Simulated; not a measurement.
# Pd3ICl: what a guessed cell relaxes into, part 3 of 3

Where does this trial cell of Pd3ICl go when cell and atoms are let free?

DFT PBE, scalar-relativistic, plane waves, PAW. Earlier steps stand in the parts before.

## (6) Relaxation on the finer mesh

The end of the coarse run is made exact in the group found at a tolerance of 0.06 Å and reduced to its primitive cell.

input.yaml

```yaml
crystal:
  lattice:
    - [5.064036666, 0.0, 0.0]
    - [0.0, 5.064036666, 0.0]
    - [0.0, 0.0, 5.064036666]
  atoms:
    - { symbol: Pd, position: [0.5, 0.5, 0.0] }
    - { symbol: Pd, position: [0.0, 0.5, 0.5] }
    - { symbol: Pd, position: [0.5, 0.0, 0.5] }
    - { symbol: I, position: [0.5, 0.5, 0.5] }
    - { symbol: Cl, position: [0.0, 0.0, 0.0] }
basis:
  ecutwfc: 420
kpoints:
  mp_grid: { grid: [8, 8, 8] }
hamiltonian:
  xc: pbe
scf:
  occupations: { method: gaussian, width: 0.1 }
output:
  forces: true
  stress: true
  eigenvalues: true
relax:
  adjacent_minimum: "off"
  f_tol: 0.01
  max_steps: 80
  cell: { stress_tol: 0.05 }
```

Command:

```bash
dft run input.yaml --threads 1 --pin off --max-ram 2048MiB --backend cpu --events-out ev --progress --plain --runs-dir out
```

What it wrote:

```text
Warning: RAYON_NUM_THREADS=1 ignored (pool sized by the plan → 1); use --threads N
Engine: dft, aarch64-unknown-linux-gnu
Pseudopotentials: kind: paw
Pseudopotential: Pd, paw, valence charge 18, recommended cutoff 420 eV (normal), Pd.paw
Pseudopotential: I, paw, valence charge 17, recommended cutoff 420 eV (normal), I.paw
Pseudopotential: Cl, paw, valence charge 7, recommended cutoff 420 eV (normal), Cl.paw
Functional definition: PBE
  parameter kappa = 0.804
  parameter beta = 0.06672455060314922
  exchange = pbe_x(kappa = kappa, mu = beta*pi^2/3)
  correlation = pbe_c(beta = beta)
Crystal: 5 atoms, lattice volume = 129.865 Å³
Basis set: ecut = 420 eV, 2517 PW (Γ), exchange–correlation on 72×72×72 points (8 copies of the dense FFT grid, shifted against one another)
Bands: 47, of which v1, the nominal top of the filled ones, is band 39 counted from 1 (38 counted from 0)
Symmetry: 48 space group operations
Space group: Pm-3m (ITA 221), of the structure as read, at distance tolerance 5.1e-5 Å
k-points: 35 of 512
Non-local potential: Pd, projectors of the file, l = 0: 2, l = 1: 2, l = 2: 2, l = 3: 1
Non-local potential: I, projectors of the file, l = 0: 2, l = 1: 2, l = 2: 2, l = 3: 2
Non-local potential: Cl, projectors of the file, l = 0: 2, l = 1: 2, l = 2: 2
PAW form: soft (Blöchl's): semilocal exchange-correlation on the pseudo side does not see the compensation charge
PAW one-centre angular grid: Pd, 590 points (default); XC on 64 Gauss nodes
PAW one-centre angular grid: I, 590 points (default); XC on 64 Gauss nodes
PAW one-centre angular grid: Cl, 110 points (default); XC on 64 Gauss nodes
Initial density: superposition of atomic densities (neutral atoms: chi_scale 0, normalization atom), corrected by the library's trained network
Initial wavefunctions: pseudopotential atomic-orbital guess
Functional: x = pbe(κ = 0.804, μ = 0.2195149727645171), c = pbe(β = 0.06672455060314922)
SCF iter   1: F=—  HF=-29508.320307 eV  |F-HF|=—  |Δ(HF+E_count)|=         —  Δρ=7.81e-3  dr2=3.10e-2  ethr=1.77e-3  ⟨swp⟩=6.9  Hψ=7300  notcnv=0  defer=14
preconditioner: auto → LDOS  [metal: Δε(μ)=0.028 eV  Ē_g=7.737 eV  σ=0.100 eV  W_gap=0.16  n_scr=32 (ndim 8)  ℏωp=21.6 eV  f_vac=0.054  D(μ)=4.86/eV (n_scr^D=32)  β→1.0]
SCF iter   2: F=—  HF=-29508.318365 eV  |F-HF|=—  |Δ(HF+E_count)|=   1.94e-3  Δρ=1.19e-3  dr2=1.76e-3  ethr=3.98e-5  ⟨swp⟩=2.7  Hψ=3158  notcnv=0  defer=36
SCF iter   3: F=—  HF=-29508.318217 eV  |F-HF|=—  |Δ(HF+E_count)|=   1.48e-4  Δρ=5.81e-4  dr2=6.16e-4  ethr=2.26e-6  ⟨swp⟩=2.1  Hψ=2641  notcnv=0  defer=36
SCF iter   4: F=—  HF=-29508.318135 eV  |F-HF|=—  |Δ(HF+E_count)|=   8.16e-5  Δρ=2.66e-4  dr2=1.07e-4  ethr=7.90e-7  ⟨swp⟩=2.0  Hψ=2166  notcnv=0  defer=36
SCF iter   5: F=—  HF=-29508.318116 eV  |F-HF|=—  |Δ(HF+E_count)|=   1.96e-5  Δρ=7.88e-5  dr2=1.84e-5  ethr=1.37e-7  ⟨swp⟩=2.9  Hψ=2970  notcnv=0  defer=36
SCF iter   6: F=—  HF=-29508.318158 eV  |F-HF|=—  |Δ(HF+E_count)|=   4.21e-5  Δρ=1.32e-5  dr2=4.47e-7  ethr=2.36e-8  ⟨swp⟩=1.9  Hψ=1688  notcnv=0  defer=36
SCF iter   7: F=-29508.318158 eV  HF=-29508.318158 eV  |F-HF|=2.48e-9  |Δ(HF+E_count)|=   4.38e-9  Δρ=1.60e-6  dr2=4.71e-9  ethr=1.28e-10  ⟨swp⟩=11.4  Hψ=7445  notcnv=0
SCF 1 converged in 7 iterations: F = -29508.318158 eV  dr2 = 4.71e-9
relax step   1: F+E_penalty+E_count = -29508.31815770 eV  Δ(F+E_penalty+E_count) = +0.000e0 eV  max|allowed force component| = 6.418e-28 eV/Å  Δτ_max = 0.0000 Å  P = +0.184 GPa  Ω = 129.865 Å³  (7 SCF iters, dr2 threshold 1.00e-7 eV, accepted)
Crystal: 5 atoms, lattice volume = 130.331 Å³
Initial density: handed on by an earlier stage of this run
Initial wavefunctions: those handed on with the density
iter 1 solved again at ethr=2.61e-8 eV; its pass at ethr=3.10e-3 eV (dr2=2.04e-5 eV) is discarded
SCF iter   1: F=—  HF=-29508.318290 eV  |F-HF|=—  |Δ(HF+E_count)|=         —  Δρ=1.66e-4  dr2=4.40e-5  ethr=2.61e-8  ⟨swp⟩=3.0  Hψ=7537  notcnv=0
eigensolver tolerance schedule calibrated: the retry pair's looser diagonalisation under-reported the residual by θ = 0.54 (0.11/decade); ethr = c·dr2/N_el runs at the constant in force after the calibration composes with the one it found (an armed cap, an earlier calibration), c = 8.9e-2
preconditioner: auto → LDOS  [metal: Δε(μ)=0.014 eV  Ē_g=7.732 eV  σ=0.100 eV  W_gap=0.08  n_scr=32 (ndim 8)  ℏωp=21.6 eV  f_vac=0.048  D(μ)=4.92/eV (n_scr^D=32)  β→1.0]
SCF iter   2: F=—  HF=-29508.318329 eV  |F-HF|=—  |Δ(HF+E_count)|=   3.85e-5  Δρ=8.17e-5  dr2=5.37e-6  ethr=2.61e-8  ⟨swp⟩=2.1  Hψ=2901  notcnv=0
SCF iter   3: F=—  HF=-29508.318329 eV  |F-HF|=—  |Δ(HF+E_count)|=   1.16e-7  Δρ=3.90e-5  dr2=2.14e-6  ethr=6.16e-9  ⟨swp⟩=2.0  Hψ=3012  notcnv=0
SCF iter   4: F=—  HF=-29508.318328 eV  |F-HF|=—  |Δ(HF+E_count)|=   4.19e-7  Δρ=1.63e-5  dr2=4.19e-7  ethr=2.46e-9  ⟨swp⟩=2.1  Hψ=2176  notcnv=0
SCF iter   5: F=-29508.318328 eV  HF=-29508.318328 eV  |F-HF|=2.64e-8  |Δ(HF+E_count)|=   8.80e-8  Δρ=4.14e-6  dr2=2.89e-8  ethr=9.74e-11  ⟨swp⟩=5.0  Hψ=7315  notcnv=0
SCF 2 converged in 5 iterations: F = -29508.318328 eV  dr2 = 2.89e-8
relax step   2: F+E_penalty+E_count = -29508.31832838 eV  Δ(F+E_penalty+E_count) = -1.707e-4 eV  max|allowed force component| = 2.874e-29 eV/Å  Δτ_max = 0.0000 Å  P = +0.002 GPa  Ω = 130.331 Å³  energy of the carried Pulay correction = -9.919e-5 eV  (5 SCF iters, dr2 threshold 8.49e-8 eV, accepted)
Initial wavefunctions: pseudopotential atomic-orbital guess (no wavefunctions were taken with the density)
iter 1 solved again at ethr=1.63e-7 eV; its pass at ethr=3.10e-3 eV (dr2=1.27e-4 eV) is discarded
SCF iter   1: F=—  HF=-29508.318369 eV  |F-HF|=—  |Δ(HF+E_count)|=         —  Δρ=6.53e-6  dr2=2.54e-8  ethr=1.63e-7  ⟨swp⟩=3.4  Hψ=11580  notcnv=0
eigensolver tolerance schedule: the retry pair's looser diagonalisation over-reported the residual by 5023.73 of it (diagonalisation noise at 0.36 of the residual, at the tolerance the schedule requests for it); recorded, not acted on — ethr = c·dr2/N_el stays at c = 1.0e-1
preconditioner: auto → LDOS  [metal: Δε(μ)=0.013 eV  Ē_g=7.731 eV  σ=0.100 eV  W_gap=0.07  n_scr=32 (ndim 8)  ℏωp=21.6 eV  f_vac=0.048  D(μ)=4.92/eV (n_scr^D=32)  β→1.0]
SCF iter   2: F=—  HF=-29508.318419 eV  |F-HF|=—  |Δ(HF+E_count)|=   5.04e-5  Δρ=2.01e-6  dr2=7.83e-9  ethr=3.25e-11  ⟨swp⟩=3.7  Hψ=3929  notcnv=0
SCF iter   3: F=—  HF=-29508.318419 eV  |F-HF|=—  |Δ(HF+E_count)|=  9.31e-10  Δρ=9.01e-7  dr2=1.31e-9  ethr=1.00e-11  ⟨swp⟩=2.0  Hψ=1927  notcnv=0
SCF iter   4: F=—  HF=-29508.318419 eV  |F-HF|=—  |Δ(HF+E_count)|=  1.56e-10  Δρ=2.70e-7  dr2=8.81e-11  ethr=1.68e-12  ⟨swp⟩=2.4  Hψ=2675  notcnv=0
SCF iter   5: F=-29508.318419 eV  HF=-29508.318419 eV  |F-HF|=1.82e-11  |Δ(HF+E_count)|=  2.55e-11  Δρ=1.20e-7  dr2=2.22e-11  ethr=1.00e-12  ⟨swp⟩=7.5  Hψ=7108  notcnv=0
SCF 3 converged in 5 iterations: F = -29508.318419 eV  dr2 = 2.22e-11
relax step   3: F+E_penalty+E_count = -29508.31841900 eV  Δ(F+E_penalty+E_count) = -9.062e-5 eV  max|allowed force component| = 1.136e-29 eV/Å  Δτ_max = 0.0000 Å  P = +0.001 GPa  Ω = 130.331 Å³  stress off target by 1.12e-3 GPa  SCF on the basis re-selected at this cell (its energy is not comparable with the rows above)  (5 SCF iters)
basis re-selected at this cell: Δ(F+E_penalty+E_count) = -9.062e-5 eV, ΔP = -0.001 GPa vs the last step (what re-selecting the basis moved, of the pressure what is left beyond the Pulay correction that the steps carried, after the strain that the cell walked since its last selection, with what the two solves' SCF thresholds leave and, on support functions, any second-order correction that the steps lacked; it is no measure of the basis error at this ecutwfc). This SCF's stress stands 1.12e-3 GPa from its target on what of the cell is left free (relax.cell.stress_tol is 5.00e-2 GPa) and its largest allowed force component is 1.14e-29 eV/Å (relax.f_tol is 1.00e-2 eV/Å): within both
SCF converged after 5 iterations
Free energy (F): -29508.318419 eV
Harris-Foulkes:  -29508.318419 eV  (|F-HF|=1.82e-11)
Internal energy: -29508.293820 eV  (E = F + TS)
E sigma→0 (E₀):  -29508.306120 eV
Entropy (-TS):   -0.024599 eV (-4.920 meV/atom)
Fermi energy:    8.239663 eV
--- Per-component energies (eV) ---
  E_band       = -1347.391788
  E_kinetic    = 1896.129803
  E_local      = -11452.283929  (includes V_loc(G=0)·N_el)
  E_nonlocal   = 601.371919
  E_hartree    = 4949.590697
  E_xc         = -734.534097
  E_vxc        = -876.349957  (∫ρ·V_xc dr)
  E_paw        = -16735.780822  (= ΣΔE_a)
  E_vpaw       = -1415.441162  (= ΣTr[D̂ρ^β])
  E_aug_tail   = 0.000736  (compensation charges beyond the density's cutoff)
  E_ewald      = -8032.788127
  E_smearing   = -0.024599  (= −TS)
  E_closure    = -0.000000  (closes the sum)
  Σ components = -29508.318419   (vs F -29508.318419, Δ=0.00e0)
--- Forces (eV/Å), atoms counted from 1 ---
  atom   1  Pd    -0.00000000    -0.00000000     0.00000000
  atom   2  Pd     0.00000000     0.00000000    -0.00000000
  atom   3  Pd    -0.00000000    -0.00000000    -0.00000000
  atom   4  I     -0.00000000     0.00000000     0.00000000
  atom   5  Cl     0.00000000    -0.00000000    -0.00000000
  max |Σ_I F_I| component: 1.08e-29 eV/Å
--- Stress (GPa, compression-positive) ---
        0.001119      -0.000000      -0.000000
       -0.000000       0.001119       0.000000
       -0.000000       0.000000       0.001119
  P = ⅓ Tr σ = 0.0011 GPa (0.011 kbar)
--- Band table (eV; the first three rows and the last of 35) ---
  k-point 0: bands = ["-74.9290", "-74.9280", "-74.9280", "-41.1853", "-41.1853", "-41.1853", "-40.4996", "-40.4996", "-40.4996", "-40.4982", "-40.4982", "-40.4982", "-38.5828", "-38.5828", "-38.5578", "-38.5578", "-38.5578", "-6.9377", "-5.2530", "3.7490", "3.7490", "3.7490", "5.5337", "5.5337", "5.5337", "5.9106", "5.9106", "6.5200", "6.5816", "6.5816", "6.5816", "6.6651", "6.6651", "7.1642", "7.1642", "7.1642", "7.2545", "7.2545", "7.2545", "7.6870", "10.0710", "11.2697", "11.2697", "15.8191", "15.8191", "15.8191", "16.4027"]
  k-point 1: bands = ["-74.9290", "-74.9280", "-74.9280", "-41.1878", "-41.1853", "-41.1853", "-40.4997", "-40.4996", "-40.4996", "-40.4984", "-40.4984", "-40.4983", "-38.5828", "-38.5797", "-38.5578", "-38.5577", "-38.5577", "-6.9049", "-5.2525", "3.2891", "3.6852", "3.6852", "5.5403", "5.6013", "5.6013", "5.9124", "6.0186", "6.4063", "6.5570", "6.5570", "6.6566", "6.7035", "6.9654", "7.1643", "7.1744", "7.1744", "7.2455", "7.3252", "7.3252", "7.6598", "10.2798", "11.2938", "11.4004", "15.6690", "15.6690", "15.7250", "15.8839"]
  k-point 2: bands = ["-74.9289", "-74.9281", "-74.9280", "-41.1938", "-41.1853", "-41.1853", "-40.4997", "-40.4997", "-40.4997", "-40.4986", "-40.4986", "-40.4983", "-38.5828", "-38.5724", "-38.5578", "-38.5574", "-38.5574", "-6.8230", "-5.2517", "2.5094", "3.5504", "3.5504", "5.5566", "5.7247", "5.7247", "5.7378", "5.9166", "6.5379", "6.5379", "6.7465", "6.8090", "6.8141", "7.1644", "7.2061", "7.2061", "7.2236", "7.2683", "7.4738", "7.4738", "7.5818", "10.6113", "11.3602", "12.0348", "15.0706", "15.2143", "15.2143", "15.4962"]
  k-point 34: bands = ["-74.9283", "-74.9283", "-74.9283", "-41.2028", "-41.2028", "-41.2007", "-40.5054", "-40.5054", "-40.5054", "-40.4940", "-40.4940", "-40.4940", "-38.5560", "-38.5560", "-38.5560", "-38.5519", "-38.5519", "-6.1936", "-5.2325", "1.4292", "1.4292", "1.4292", "6.1142", "6.1142", "6.1142", "6.2236", "6.2236", "6.2236", "6.4221", "6.4221", "6.4221", "6.7971", "7.4192", "7.4192", "7.4607", "7.4607", "7.4607", "8.7017", "8.7017", "8.7017", "11.8294", "11.8294", "11.8294", "15.2102", "15.2102", "15.2102", "16.0496"]
--- Relaxed structure (2 steps of the walk, 2 accepted, 1 SCFs on fresh bases) ---
  F+E_penalty+E_count = -29508.31841900 eV   max|allowed force component| = 1.136e-29 eV/Å   (the final SCF, on the basis selected at the relaxed cell)
  cell:  # Å, volume = 130.3307 Å³
    - [5.070089096580538, -1.6049416203226965e-35, -9.62964972193618e-35]
    - [-1.6049416203226965e-35, 5.070089096580538, -2.407412430484045e-35]
    - [-9.62964972193618e-35, -2.407412430484045e-35, 5.070089096580538]
  atoms:
    - { symbol: Pd, position: [0.5, 0.5, 1.6559556178746852e-35] }
    - { symbol: Pd, position: [1.4895677328250756e-35, 0.5, 0.5] }
    - { symbol: Pd, position: [0.5, 1.4261818718537959e-35, 0.5] }
    - { symbol: I, position: [0.5, 0.5, 0.5] }
    - { symbol: Cl, position: [1.4895677328250756e-35, -4.753939572845986e-36, -2.8523637437075907e-36] }
```

Run time: 39 s. Hardware: 1 thread of Arm Neoverse V1, shared host; peak memory 0.48 GiB.

The steps of the relaxation:

```
step  E - E(step 1) (eV/cell)  largest force component (eV/Å)  pressure (GPa)  volume (Å³)
   1                   0.0000                          0.0000            0.18       129.86
   2                  -0.0002                          0.0000            0.00       130.33
   3                  -0.0003                          0.0000            0.00       130.33
```

Step 1 is the start. Step 3 repeats the geometry before it on a plane-wave basis chosen anew for that cell, so its energy need not be comparable with the rows above.

|  | before | after | change |
| --- | --- | --- | --- |
| a (Å) | 5.064 | 5.070 | +0.1 % |
| b (Å) | 5.064 | 5.070 | +0.1 % |
| c (Å) | 5.064 | 5.070 | +0.1 % |
| volume (Å³/atom) | 25.97 | 26.07 | +0.4 % |
| shortest distance (Å) | 2.532 | 2.535 | +0.1 % |
| space group (0.01 Å) | Pm-3m | Pm-3m | same |

The run keeps the 48 symmetry operations of the start, so it could not have lowered the symmetry.

## (7) Changing settings: occupations.method cold, occupations.width 0.01

input.yaml

```yaml
crystal:
  lattice:
    - [5.0700890966, 0.0, 0.0]
    - [0.0, 5.0700890966, 0.0]
    - [0.0, 0.0, 5.0700890966]
  atoms:
    - { symbol: Pd, position: [0.5, 0.5, 0.0] }
    - { symbol: Pd, position: [0.0, 0.5, 0.5] }
    - { symbol: Pd, position: [0.5, 0.0, 0.5] }
    - { symbol: I, position: [0.5, 0.5, 0.5] }
    - { symbol: Cl, position: [0.0, 0.0, 0.0] }
basis:
  ecutwfc: 420
kpoints:
  mp_grid: { grid: [8, 8, 8] }
hamiltonian:
  xc: pbe
scf:
  occupations: { method: cold, width: 0.01 }
output:
  forces: true
  eigenvalues: true
  stress: true
```

Command:

```bash
dft run input.yaml --threads 1 --pin off --max-ram 2048MiB --backend cpu --events-out ev --progress --plain --runs-dir out
```

What it wrote, cut to the lines that bear on the results:

```text
Warning: RAYON_NUM_THREADS=1 ignored (pool sized by the plan → 1); use --threads N
[...]
Pseudopotentials: kind: paw
Pseudopotential: Pd, paw, valence charge 18, recommended cutoff 420 eV (normal), Pd.paw
Pseudopotential: I, paw, valence charge 17, recommended cutoff 420 eV (normal), I.paw
Pseudopotential: Cl, paw, valence charge 7, recommended cutoff 420 eV (normal), Cl.paw
Functional definition: PBE
[...]
Crystal: 5 atoms, lattice volume = 130.331 Å³
[...]
  atom   2  Pd     0.00000000    -0.00000000     0.00000000
  atom   3  Pd    -0.00000000    -0.00000000     0.00000000
  atom   4  I      0.00000000     0.00000000     0.00000000
  atom   5  Cl    -0.00000000     0.00000000     0.00000000
[...]
--- Stress (GPa, compression-positive) ---
       -0.001012       0.000000      -0.000000
        0.000000      -0.001012       0.000000
        0.000000       0.000000      -0.001012
  P = ⅓ Tr σ = -0.0010 GPa (-0.010 kbar)
--- Band table (eV; the first three rows and the last of 35) ---
[...]
```

Run time: 12 s. Hardware: 1 thread of Arm Neoverse V1, shared host; peak memory 0.46 GiB.

| run | ending | energy change | pressure (GPa) | gap (eV) | force (eV/Å) | cycles | time |
| --- | --- | --- | --- | --- | --- | --- | --- |
| step 6 | converged | 0 | 0.0 | 0.00 | 0.00 | - | 39 s |
| variant | converged | +0.4 meV/atom (σ→0) | 0.0 | 0.00 | 0.00 | 8 | 12 s |

Changing the smearing hardly moves the energy: +0.4 meV/atom.

## (8) Outcome

What follows sums up all 3 parts. Changes of volume or cell count from the first structure of part 1.

```
                                                              quantity                                                                      value
                                symmetry at the end (tolerance 0.05 Å)                                                space group Pm-3m (No. 221)
                                                     conventional cell  a = 5.070 Å, b = 5.070 Å, c = 5.070 Å, α = 90.00°, β = 90.00°, γ = 90.00°
                                                                volume                                                              26.07 Å³/atom
energy over the elements (uncorrected; H, N, O, F and Cl as molecules)                                                              +0.52 eV/atom
                                                       gap on the mesh                                                               none (metal)
```

In words: The space group Pm-3m (No. 221) is kept, and the volume per atom grows by 35.4 % from the first guess. The formation energy is positive, so the separate elements lie lower. No finished test with a distortion of lower symmetry is shown, so the end may be a saddle point. The runs treat I without spin-orbit coupling. Other magnetic orders were not searched.
